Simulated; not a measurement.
**Zn4SeS3: from a guess to a relaxed structure**

Where does this trial cell of Zn4SeS3 go when cell and atoms are let free?

Method: DFT PBE, scalar-relativistic, plane waves, PAW.

## (1) The structure to begin with

The structure is tetragonal, space group P-4m2 (No. 115). Conventional cell: a = 3.820 Å, b = 3.820 Å, c = 10.806 Å, α = 90.00°, β = 90.00°, γ = 90.00°. Around Zn (site symmetry 2mm) lie 2 Se at 2.34 Å and 2 S at 2.34 Å. Zn (site symmetry 2mm) is surrounded by 4 S at 2.34 Å. Around Se (site symmetry -4m2) lie 4 Zn at 2.34 Å. S (site symmetry 2mm) is surrounded by 4 Zn at 2.34 Å. S (site symmetry -4m2) has 4 Zn at 2.34 Å as nearest neighbours.

Structure file:

```cif
data_structure
_symmetry_space_group_name_H-M 'P 1'
_symmetry_Int_Tables_number 1
_cell_length_a 3.8204
_cell_length_b 3.8204
_cell_length_c 10.8057
_cell_angle_alpha 90.000
_cell_angle_beta 90.000
_cell_angle_gamma 90.000
_cell_volume 157.72
loop_
_atom_site_label
_atom_site_type_symbol
_atom_site_fract_x
_atom_site_fract_y
_atom_site_fract_z
_atom_site_occupancy
Zn1 Zn 0.50000 0.00000 0.62500 1
Zn2 Zn 0.00000 0.50000 0.87500 1
Zn3 Zn 0.50000 0.00000 0.12500 1
Zn4 Zn 0.00000 0.50000 0.37500 1
Se1 Se 0.50000 0.50000 0.50000 1
S1 S 0.00000 0.00000 0.75000 1
S2 S 0.50000 0.50000 0.00000 1
S3 S 0.00000 0.00000 0.25000 1
```

The start is an ordering of an alloy on its end members' structure types: elements ordered on the sites of the ZnS type, S/Se on S (P-4m2, No. 115).

## (2) The guess as it stands, on a coarse mesh

input.yaml

```yaml
crystal:
  lattice:
    - [3.82040769, 0.0, 0.0]
    - [0.0, 3.82040769, 0.0]
    - [0.0, 0.0, 10.80574474]
  atoms:
    - { symbol: Zn, position: [0.5, 0.0, 0.625] }
    - { symbol: Zn, position: [0.0, 0.5, 0.875] }
    - { symbol: Zn, position: [0.5, 0.0, 0.125] }
    - { symbol: Zn, position: [0.0, 0.5, 0.375] }
    - { symbol: Se, position: [0.5, 0.5, 0.5] }
    - { symbol: S, position: [0.0, 0.0, 0.75] }
    - { symbol: S, position: [0.5, 0.5, 0.0] }
    - { symbol: S, position: [0.0, 0.0, 0.25] }
basis:
  ecutwfc: 420
kpoints:
  mp_grid: { grid: [4, 4, 2] }
hamiltonian:
  xc: pbe
scf:
  occupations: { method: gaussian, width: 0.1 }
  lower_state_search: "off"
output:
  forces: true
  stress: true
  eigenvalues: true
```

Command:

```sh
dft run input.yaml --threads 1 --pin off --max-ram 2560MiB --backend cpu --events-out ev --progress --plain --runs-dir out
```

The log of the run (excerpt; [...] marks lines left out):

```text
[...]
SCF converged after 7 iterations
Free energy (F): -21457.359764 eV
[...]
E sigma→0 (E₀):  -21457.359764 eV
Fermi energy:    7.615483 eV
[...]
--- Forces (eV/Å), atoms counted from 1 ---
  atom   1  Zn     0.00000000     0.00000000     0.89703483
  atom   2  Zn    -0.00000000     0.00000000     0.01343392
  atom   3  Zn     0.00000000     0.00000000    -0.01343392
  atom   4  Zn     0.00000000     0.00000000    -0.89703483
  atom   5  Se     0.00000000     0.00000000     0.00000000
  atom   6  S      0.00000000     0.00000000     0.12083195
  atom   7  S      0.00000000     0.00000000     0.00000000
  atom   8  S      0.00000000     0.00000000    -0.12083195
[...]
--- Stress (GPa, compression-positive) ---
        5.244105       0.000000      -0.000000
        0.000000       5.244105       0.000000
       -0.000000       0.000000       4.808372
  P = ⅓ Tr σ = 5.0989 GPa (50.989 kbar)
--- Band table (eV; the first three rows and the last of 12) ---
[...]
```

It took 3.6 s on 1 thread of Intel Xeon 6975P-C (Granite Rapids), shared host; peak memory 0.41 GiB.

The probe gives pressure 5.1 GPa, largest force 0.90 eV/Å, gap on this mesh 2.04 eV. A cheap, loose relaxation comes first.

## (3) Rough relaxation on the coarse mesh

input.yaml, as its differences from that of step 2:

```diff
@@ -27 +27,6 @@
   eigenvalues: true
+relax:
+  adjacent_minimum: "off"
+  f_tol: 0.04
+  max_steps: 70
+  cell: { stress_tol: 0.4 }
```

Command:

```sh
dft run input.yaml --threads 1 --pin off --max-ram 2560MiB --backend cpu --events-out ev --progress --plain --runs-dir out
```

The log of the run:

```text
Warning: RAYON_NUM_THREADS=1 ignored (pool sized by the plan → 1); use --threads N
Engine: dft, x86_64-unknown-linux-gnu
Pseudopotentials: kind: paw
Pseudopotential: Zn, paw, valence charge 12, recommended cutoff 420 eV (normal), Zn.paw
Pseudopotential: Se, paw, valence charge 16, recommended cutoff 420 eV (normal), Se.paw
Pseudopotential: S, paw, valence charge 6, recommended cutoff 420 eV (normal), S.paw
Functional definition: PBE
  parameter kappa = 0.804
  parameter beta = 0.06672455060314922
  exchange = pbe_x(kappa = kappa, mu = beta*pi^2/3)
  correlation = pbe_c(beta = beta)
Crystal: 8 atoms, lattice volume = 157.715 Å³
Basis set: ecut = 420 eV, 3061 PW (Γ), exchange–correlation on 54×54×150 points (8 copies of the dense FFT grid, shifted against one another)
Bands: 50, of which v1, the nominal top of the filled ones, is band 41 counted from 1 (40 counted from 0)
Symmetry: 8 space group operations
Space group: P-4m2 (ITA 115), of the structure as read, at distance tolerance 5.4e-5 Å
k-points: 12 of 32
Non-local potential: Zn, projectors of the file, l = 0: 2, l = 1: 2, l = 2: 3, l = 3: 1
Non-local potential: Se, projectors of the file, l = 0: 2, l = 1: 2, l = 2: 3, l = 3: 1
Non-local potential: S, projectors of the file, l = 0: 2, l = 1: 2, l = 2: 2
PAW form: soft (Blöchl's): semilocal exchange-correlation on the pseudo side does not see the compensation charge
PAW one-centre angular grid: Zn, 590 points (default); XC on 64 Gauss nodes
PAW one-centre angular grid: Se, 590 points (default); XC on 64 Gauss nodes
PAW one-centre angular grid: S, 110 points (default); XC on 64 Gauss nodes
Initial density: superposition of atomic densities (neutral atoms: chi_scale 0, normalization atom), corrected by the library's trained network
Initial wavefunctions: pseudopotential atomic-orbital guess
Functional: x = pbe(κ = 0.804, μ = 0.2195149727645171), c = pbe(β = 0.06672455060314922)
SCF iter   1: F=—  HF=-21457.359319 eV  |F-HF|=—  |Δ(HF+E_count)|=         —  Δρ=5.54e-4  dr2=5.18e-4  ethr=1.77e-3  ⟨swp⟩=8.3  Hψ=2681  notcnv=0
preconditioner: auto → Resta (q_TF=auto, 2.447 Å⁻¹)  ε∞=6.2  [insulator: Δε(μ)=2.038 eV  Ē_g=10.994 eV  σ=0.100 eV  W_gap=1.00  n_scr=48 (ndim 8)  ℏωp=25.1 eV  f_vac=0.039  D(μ)=0.00/eV (n_scr^D=0)  ε∞_Penn≈6.2]
SCF iter   2: F=—  HF=-21457.359487 eV  |F-HF|=—  |Δ(HF+E_count)|=   1.67e-4  Δρ=4.39e-4  dr2=2.43e-4  ethr=6.32e-7  ⟨swp⟩=2.3  Hψ=1231  notcnv=0  defer=1
SCF iter   3: F=—  HF=-21457.359563 eV  |F-HF|=—  |Δ(HF+E_count)|=   7.66e-5  Δρ=1.81e-4  dr2=5.32e-5  ethr=2.97e-7  ⟨swp⟩=2.0  Hψ=1051  notcnv=0  defer=1
SCF iter   4: F=—  HF=-21457.359755 eV  |F-HF|=—  |Δ(HF+E_count)|=   1.91e-4  Δρ=1.19e-4  dr2=1.52e-5  ethr=6.49e-8  ⟨swp⟩=2.0  Hψ=904  notcnv=0  defer=1
SCF iter   5: F=—  HF=-21457.359762 eV  |F-HF|=—  |Δ(HF+E_count)|=   7.52e-6  Δρ=3.62e-5  dr2=2.70e-6  ethr=1.85e-8  ⟨swp⟩=2.0  Hψ=911  notcnv=0  defer=1
SCF iter   6: F=—  HF=-21457.359764 eV  |F-HF|=—  |Δ(HF+E_count)|=   1.37e-6  Δρ=1.71e-5  dr2=5.97e-7  ethr=3.29e-9  ⟨swp⟩=2.0  Hψ=1053  notcnv=0  defer=1
SCF iter   7: F=-21457.359764 eV  HF=-21457.359764 eV  |F-HF|=4.62e-8  |Δ(HF+E_count)|=   3.20e-7  Δρ=5.79e-6  dr2=6.74e-8  ethr=1.22e-10  ⟨swp⟩=7.8  Hψ=2749  notcnv=0
SCF 1 converged in 7 iterations: F = -21457.359764 eV  dr2 = 6.74e-8
relax step   1: F+E_penalty+E_count = -21457.35976392 eV  Δ(F+E_penalty+E_count) = +0.000e0 eV  max|allowed force component| = 8.970e-1 eV/Å  Δτ_max = 0.0000 Å  P = +5.099 GPa  Ω = 157.715 Å³  (7 SCF iters, dr2 threshold 1.00e-7 eV, accepted)
Crystal: 8 atoms, lattice volume = 164.307 Å³
Basis set: ecut = 420 eV, 3261 PW (Γ), exchange–correlation on 54×54×150 points (8 copies of the dense FFT grid, shifted against one another)
Initial density: handed on by an earlier stage of this run
Initial wavefunctions: those handed on with the density
iter 1 solved again at ethr=3.69e-5 eV; its pass at ethr=3.10e-3 eV (dr2=3.02e-2 eV) is discarded
SCF iter   1: F=—  HF=-21457.595666 eV  |F-HF|=—  |Δ(HF+E_count)|=         —  Δρ=6.09e-3  dr2=3.08e-2  ethr=3.69e-5  ⟨swp⟩=1.6  Hψ=2880  notcnv=0
preconditioner: auto → Resta (q_TF=auto, 2.430 Å⁻¹)  ε∞=6.2  [insulator: Δε(μ)=1.846 eV  Ē_g=10.800 eV  σ=0.100 eV  W_gap=1.00  n_scr=48 (ndim 8)  ℏωp=24.6 eV  f_vac=0.057  D(μ)=0.00/eV (n_scr^D=0)  ε∞_Penn≈6.2]
SCF iter   2: F=—  HF=-21457.588867 eV  |F-HF|=—  |Δ(HF+E_count)|=   6.80e-3  Δρ=2.94e-3  dr2=8.31e-3  ethr=3.69e-5  ⟨swp⟩=2.1  Hψ=813  notcnv=0
SCF iter   3: F=—  HF=-21457.588481 eV  |F-HF|=—  |Δ(HF+E_count)|=   3.85e-4  Δρ=1.52e-3  dr2=2.54e-3  ethr=1.01e-5  ⟨swp⟩=2.0  Hψ=984  notcnv=0
SCF iter   4: F=—  HF=-21457.587581 eV  |F-HF|=—  |Δ(HF+E_count)|=   9.01e-4  Δρ=4.10e-4  dr2=4.67e-4  ethr=3.09e-6  ⟨swp⟩=2.0  Hψ=979  notcnv=0
SCF iter   5: F=—  HF=-21457.587800 eV  |F-HF|=—  |Δ(HF+E_count)|=   2.19e-4  Δρ=9.82e-5  dr2=2.75e-5  ethr=5.69e-7  ⟨swp⟩=2.1  Hψ=1047  notcnv=0  defer=1
SCF iter   6: F=—  HF=-21457.587824 eV  |F-HF|=—  |Δ(HF+E_count)|=   2.34e-5  Δρ=4.05e-5  dr2=3.10e-6  ethr=3.35e-8  ⟨swp⟩=2.0  Hψ=1080  notcnv=0  defer=1
SCF iter   7: F=—  HF=-21457.587826 eV  |F-HF|=—  |Δ(HF+E_count)|=   2.19e-6  Δρ=2.60e-5  dr2=9.55e-7  ethr=9.76e-10  ⟨swp⟩=8.4  Hψ=3126  notcnv=0
SCF iter   8: F=-21457.587826 eV  HF=-21457.587827 eV  |F-HF|=2.98e-7  |Δ(HF+E_count)|=   7.20e-7  Δρ=1.53e-5  dr2=2.73e-7  ethr=9.76e-10  ⟨swp⟩=5.6  Hψ=2479  notcnv=0
SCF 2 converged in 8 iterations: F = -21457.587826 eV  dr2 = 2.73e-7
relax step   2: F+E_penalty+E_count = -21457.58782626 eV  Δ(F+E_penalty+E_count) = -2.281e-1 eV  max|allowed force component| = 2.547e-1 eV/Å  Δτ_max = 0.0799 Å  P = +1.587 GPa  Ω = 164.307 Å³  energy of the carried Pulay correction = -2.765e-3 eV  (8 SCF iters, dr2 threshold 8.00e-7 eV, accepted)
Crystal: 8 atoms, lattice volume = 167.502 Å³
Basis set: ecut = 420 eV, 3325 PW (Γ), exchange–correlation on 54×54×150 points (8 copies of the dense FFT grid, shifted against one another)
iter 1 solved again at ethr=4.97e-6 eV; its pass at ethr=3.10e-3 eV (dr2=4.07e-3 eV) is discarded
SCF iter   1: F=—  HF=-21457.612089 eV  |F-HF|=—  |Δ(HF+E_count)|=         —  Δρ=1.84e-3  dr2=4.07e-3  ethr=4.97e-6  ⟨swp⟩=1.9  Hψ=2723  notcnv=0
preconditioner: auto → Resta (q_TF=auto, 2.422 Å⁻¹)  ε∞=6.2  [insulator: Δε(μ)=1.727 eV  Ē_g=10.698 eV  σ=0.100 eV  W_gap=1.00  n_scr=48 (ndim 8)  ℏωp=24.3 eV  f_vac=0.057  D(μ)=0.00/eV (n_scr^D=0)  ε∞_Penn≈6.2]
SCF iter   2: F=—  HF=-21457.611164 eV  |F-HF|=—  |Δ(HF+E_count)|=   9.25e-4  Δρ=9.31e-4  dr2=1.18e-3  ethr=4.97e-6  ⟨swp⟩=2.2  Hψ=871  notcnv=0
SCF iter   3: F=—  HF=-21457.611004 eV  |F-HF|=—  |Δ(HF+E_count)|=   1.60e-4  Δρ=3.33e-4  dr2=1.69e-4  ethr=1.43e-6  ⟨swp⟩=2.0  Hψ=970  notcnv=0
SCF iter   4: F=—  HF=-21457.611136 eV  |F-HF|=—  |Δ(HF+E_count)|=   1.32e-4  Δρ=1.66e-4  dr2=5.68e-5  ethr=2.06e-7  ⟨swp⟩=2.0  Hψ=1091  notcnv=0
SCF iter   5: F=—  HF=-21457.611136 eV  |F-HF|=—  |Δ(HF+E_count)|=   7.53e-8  Δρ=5.43e-5  dr2=8.49e-6  ethr=6.92e-8  ⟨swp⟩=2.0  Hψ=962  notcnv=0
SCF iter   6: F=—  HF=-21457.611140 eV  |F-HF|=—  |Δ(HF+E_count)|=   4.05e-6  Δρ=1.99e-5  dr2=9.42e-7  ethr=1.04e-8  ⟨swp⟩=2.0  Hψ=1092  notcnv=0
SCF iter   7: F=-21457.611141 eV  HF=-21457.611141 eV  |F-HF|=1.98e-7  |Δ(HF+E_count)|=   9.30e-7  Δρ=7.59e-6  dr2=1.33e-7  ethr=9.76e-10  ⟨swp⟩=6.4  Hψ=2614  notcnv=0
SCF 3 converged in 7 iterations: F = -21457.611141 eV  dr2 = 1.33e-7
relax step   3: F+E_penalty+E_count = -21457.61114115 eV  Δ(F+E_penalty+E_count) = -2.331e-2 eV  max|allowed force component| = 3.806e-2 eV/Å  Δτ_max = 0.0254 Å  P = +0.211 GPa  Ω = 167.502 Å³  energy of the carried Pulay correction = -4.065e-3 eV  (7 SCF iters, dr2 threshold 8.00e-7 eV, accepted)
Initial wavefunctions: pseudopotential atomic-orbital guess (no wavefunctions were taken with the density)
iter 1 solved again at ethr=1.61e-7 eV; its pass at ethr=3.10e-3 eV (dr2=1.32e-4 eV) is discarded
SCF iter   1: F=—  HF=-21457.599076 eV  |F-HF|=—  |Δ(HF+E_count)|=         —  Δρ=6.29e-4  dr2=2.14e-5  ethr=1.61e-7  ⟨swp⟩=3.0  Hψ=4137  notcnv=0
preconditioner: auto → Resta (q_TF=auto, 2.422 Å⁻¹)  ε∞=6.2  [insulator: Δε(μ)=1.717 eV  Ē_g=10.701 eV  σ=0.100 eV  W_gap=1.00  n_scr=48 (ndim 8)  ℏωp=24.3 eV  f_vac=0.054  D(μ)=0.00/eV (n_scr^D=0)  ε∞_Penn≈6.2]
SCF iter   2: F=—  HF=-21457.611068 eV  |F-HF|=—  |Δ(HF+E_count)|=   1.20e-2  Δρ=3.34e-4  dr2=1.48e-5  ethr=2.61e-8  ⟨swp⟩=2.0  Hψ=1032  notcnv=0
SCF iter   3: F=—  HF=-21457.614610 eV  |F-HF|=—  |Δ(HF+E_count)|=   3.54e-3  Δρ=1.07e-4  dr2=6.42e-7  ethr=1.80e-8  ⟨swp⟩=2.0  Hψ=994  notcnv=0
SCF iter   4: F=—  HF=-21457.615057 eV  |F-HF|=—  |Δ(HF+E_count)|=   4.47e-4  Δρ=1.03e-5  dr2=1.11e-7  ethr=7.83e-10  ⟨swp⟩=2.0  Hψ=1032  notcnv=0
SCF iter   5: F=—  HF=-21457.615058 eV  |F-HF|=—  |Δ(HF+E_count)|=   6.02e-7  Δρ=4.19e-6  dr2=2.90e-8  ethr=1.36e-10  ⟨swp⟩=2.0  Hψ=940  notcnv=0
SCF iter   6: F=—  HF=-21457.615058 eV  |F-HF|=—  |Δ(HF+E_count)|=   2.29e-7  Δρ=1.95e-6  dr2=8.07e-9  ethr=3.53e-11  ⟨swp⟩=2.0  Hψ=1043  notcnv=0
SCF iter   7: F=-21457.615058 eV  HF=-21457.615058 eV  |F-HF|=1.55e-9  |Δ(HF+E_count)|=   7.16e-8  Δρ=8.11e-7  dr2=1.94e-9  ethr=6.24e-12  ⟨swp⟩=5.2  Hψ=2231  notcnv=0
SCF 4 converged in 7 iterations: F = -21457.615058 eV  dr2 = 1.94e-9
relax step   4: F+E_penalty+E_count = -21457.61505800 eV  Δ(F+E_penalty+E_count) = -3.917e-3 eV  max|allowed force component| = 3.834e-2 eV/Å  Δτ_max = 0.0000 Å  P = +0.210 GPa  Ω = 167.502 Å³  stress off target by 2.20e-1 GPa  SCF on the basis re-selected at this cell (its energy is not comparable with the rows above)  (7 SCF iters)
basis re-selected at this cell: Δ(F+E_penalty+E_count) = -3.917e-3 eV, ΔP = -0.001 GPa vs the last step (what re-selecting the basis moved, of the pressure what is left beyond the Pulay correction that the steps carried, after the strain that the cell walked since its last selection, with what the two solves' SCF thresholds leave and, on support functions, any second-order correction that the steps lacked; it is no measure of the basis error at this ecutwfc). This SCF's stress stands 2.20e-1 GPa from its target on what of the cell is left free (relax.cell.stress_tol is 4.00e-1 GPa) and its largest allowed force component is 3.83e-2 eV/Å (relax.f_tol is 4.00e-2 eV/Å): within both
SCF converged after 7 iterations
Free energy (F): -21457.615058 eV
Harris-Foulkes:  -21457.615058 eV  (|F-HF|=1.55e-9)
Internal energy: -21457.615058 eV  (E = F + TS)
E sigma→0 (E₀):  -21457.615058 eV
Fermi energy:    6.697999 eV
--- Per-component energies (eV) ---
  E_band       = -385.919351
  E_kinetic    = 963.160925
  E_local      = -11090.243711  (includes V_loc(G=0)·N_el)
  E_nonlocal   = 1947.386900
  E_hartree    = 4874.131333
  E_xc         = -943.467376
  E_vxc        = -567.295275  (∫ρ·V_xc dr)
  E_paw        = -11026.065283  (= ΣΔE_a)
  E_vpaw       = -1387.190934  (= ΣTr[D̂ρ^β])
  E_aug_tail   = -0.001968  (compensation charges beyond the density's cutoff)
  E_ewald      = -6182.515877
  E_smearing   = -0.000000  (= −TS)
  E_closure    = -0.000000  (closes the sum)
  Σ components = -21457.615058   (vs F -21457.615058, Δ=0.00e0)
--- Forces (eV/Å), atoms counted from 1 ---
  atom   1  Zn    -0.00000000    -0.00000000     0.03834148
  atom   2  Zn    -0.00000000    -0.00000000     0.00442461
  atom   3  Zn    -0.00000000    -0.00000000    -0.00442461
  atom   4  Zn    -0.00000000    -0.00000000    -0.03834148
  atom   5  Se     0.00000000     0.00000000     0.00000000
  atom   6  S      0.00000000     0.00000000    -0.01094546
  atom   7  S      0.00000000     0.00000000     0.00000000
  atom   8  S      0.00000000     0.00000000     0.01094546
  max |Σ_I F_I| component: 1.71e-16 eV/Å
--- Stress (GPa, compression-positive) ---
        0.220378      -0.000000       0.000000
       -0.000000       0.220378      -0.000000
        0.000000      -0.000000       0.188207
  P = ⅓ Tr σ = 0.2097 GPa (2.097 kbar)
--- Band table (eV; the first three rows and the last of 12) ---
  k-point 0: bands = ["-40.6934", "-40.6919", "-40.6919", "-40.6740", "-40.6695", "-7.2372", "-6.7144", "-6.7071", "-6.0887", "-0.5785", "-0.5703", "-0.5476", "-0.5476", "-0.5435", "-0.4809", "-0.4258", "-0.4258", "-0.3814", "-0.3814", "-0.2289", "-0.2289", "-0.1385", "-0.1152", "-0.1005", "-0.0964", "-0.0684", "-0.0553", "-0.0298", "0.1142", "1.2819", "3.1687", "3.1776", "3.5644", "3.5644", "4.4023", "4.4023", "4.7322", "4.7322", "5.7780", "5.8387", "5.8387", "7.5533", "9.1004", "9.5844", "9.9629", "10.0372", "10.2367", "10.2927", "12.0219", "12.0219"]
  k-point 1: bands = ["-40.6934", "-40.6919", "-40.6919", "-40.6740", "-40.6695", "-7.1133", "-7.0675", "-6.2987", "-6.2689", "-0.5740", "-0.5589", "-0.5528", "-0.5331", "-0.5331", "-0.4811", "-0.4790", "-0.4790", "-0.3046", "-0.3046", "-0.2675", "-0.2675", "-0.1122", "-0.1110", "-0.0972", "-0.0791", "-0.0597", "-0.0400", "-0.0378", "-0.0371", "1.8754", "1.9549", "3.7046", "3.7046", "4.0001", "4.0001", "4.6239", "4.6845", "5.2151", "5.2151", "5.6040", "5.6040", "8.7309", "8.8475", "9.3385", "9.4216", "9.8372", "9.9719", "11.2879", "11.3540", "12.6107"]
  k-point 2: bands = ["-40.6934", "-40.6920", "-40.6919", "-40.6739", "-40.6696", "-6.9635", "-6.5603", "-6.5465", "-6.1137", "-0.5282", "-0.5114", "-0.4887", "-0.4725", "-0.4569", "-0.4393", "-0.4238", "-0.3976", "-0.3578", "-0.3308", "-0.2773", "-0.1859", "-0.1107", "-0.1021", "-0.0867", "-0.0827", "-0.0694", "-0.0640", "-0.0615", "0.2169", "1.2561", "1.9125", "1.9903", "2.7858", "3.7535", "3.9445", "4.5670", "4.6237", "4.7401", "4.8780", "4.9618", "5.6869", "9.1760", "9.5420", "9.5955", "9.8398", "11.4697", "11.6523", "11.8715", "12.0826", "12.4378"]
  k-point 11: bands = ["-40.6932", "-40.6920", "-40.6920", "-40.6734", "-40.6697", "-6.1178", "-6.1140", "-6.1122", "-6.0405", "-0.5023", "-0.5023", "-0.4370", "-0.4370", "-0.2775", "-0.2631", "-0.2545", "-0.2405", "-0.2330", "-0.2330", "-0.1938", "-0.1938", "-0.0589", "-0.0589", "-0.0552", "-0.0552", "0.1663", "0.1685", "0.1736", "0.1960", "1.1540", "1.1540", "1.3333", "1.3333", "3.2703", "3.2906", "3.3528", "3.3528", "3.3562", "3.4543", "3.4543", "3.6400", "9.8083", "10.0233", "10.0631", "10.0930", "10.3673", "10.3673", "10.5740", "10.5740", "15.0877"]
--- Relaxed structure (3 steps of the walk, 3 accepted, 1 SCFs on fresh bases) ---
  F+E_penalty+E_count = -21457.61505800 eV   max|allowed force component| = 3.834e-2 eV/Å   (the final SCF, on the basis selected at the relaxed cell)
  cell:  # Å, volume = 167.5018 Å³
    - [3.907435821072111, 5.447352494727171e-34, 1.9065733731545097e-33]
    - [5.447352494727171e-34, 3.907435821072111, 0.0]
    - [5.392603844954673e-33, 0.0, 10.970733860847957]
  atoms:
    - { symbol: Zn, position: [0.49999999999999994, 1.2212219308091439e-67, 0.6347377174086418] }
    - { symbol: Zn, position: [3.6075825626141878e-34, 0.49999999999999994, 0.8784243898723039] }
    - { symbol: Zn, position: [0.49999999999999994, 2.3390890011324114e-68, 0.12157561012769608] }
    - { symbol: Zn, position: [-5.970627909304707e-34, 0.49999999999999994, 0.36526228259135807] }
    - { symbol: Se, position: [0.49999999999999994, 0.49999999999999994, 0.49999999999999994] }
    - { symbol: S, position: [-4.726090693381052e-36, 0.0, 0.756738352570112] }
    - { symbol: S, position: [0.49999999999999994, 0.49999999999999994, 0.0] }
    - { symbol: S, position: [-3.450046206168155e-34, 0.0, 0.24326164742988765] }
```

It took 17 s on 1 thread of Intel Xeon 6975P-C (Granite Rapids), shared host; peak memory 0.45 GiB.

Step by step:

| step | energy from step 1 (eV/cell) | largest force component (eV/Å) | pressure (GPa) | volume (Å³) |
| --- | --- | --- | --- | --- |
| 1 | 0.0000 | 0.8970 | 5.10 | 157.72 |
| 2 | -0.2281 | 0.2547 | 1.59 | 164.31 |
| 3 | -0.2514 | 0.0381 | 0.21 | 167.50 |
| 4 | -0.2553 | 0.0383 | 0.21 | 167.50 |

Step 1 is the start. Step 4 repeats the geometry before it on a plane-wave basis chosen anew for that cell, so its energy need not be comparable with the rows above.

|  | before | after | change |
| --- | --- | --- | --- |
| a (Å) | 3.820 | 3.907 | +2.3 % |
| b (Å) | 3.820 | 3.907 | +2.3 % |
| c (Å) | 10.806 | 10.971 | +1.5 % |
| volume (Å³/atom) | 19.71 | 20.94 | +6.2 % |
| shortest distance (Å) | 2.340 | 2.366 | +1.1 % |
| space group (0.01 Å) | P-4m2 | P-4m2 | same |

The run keeps the 8 symmetry operations of the start, so it could not have lowered the symmetry.

(Continued in part 2 of 3.)
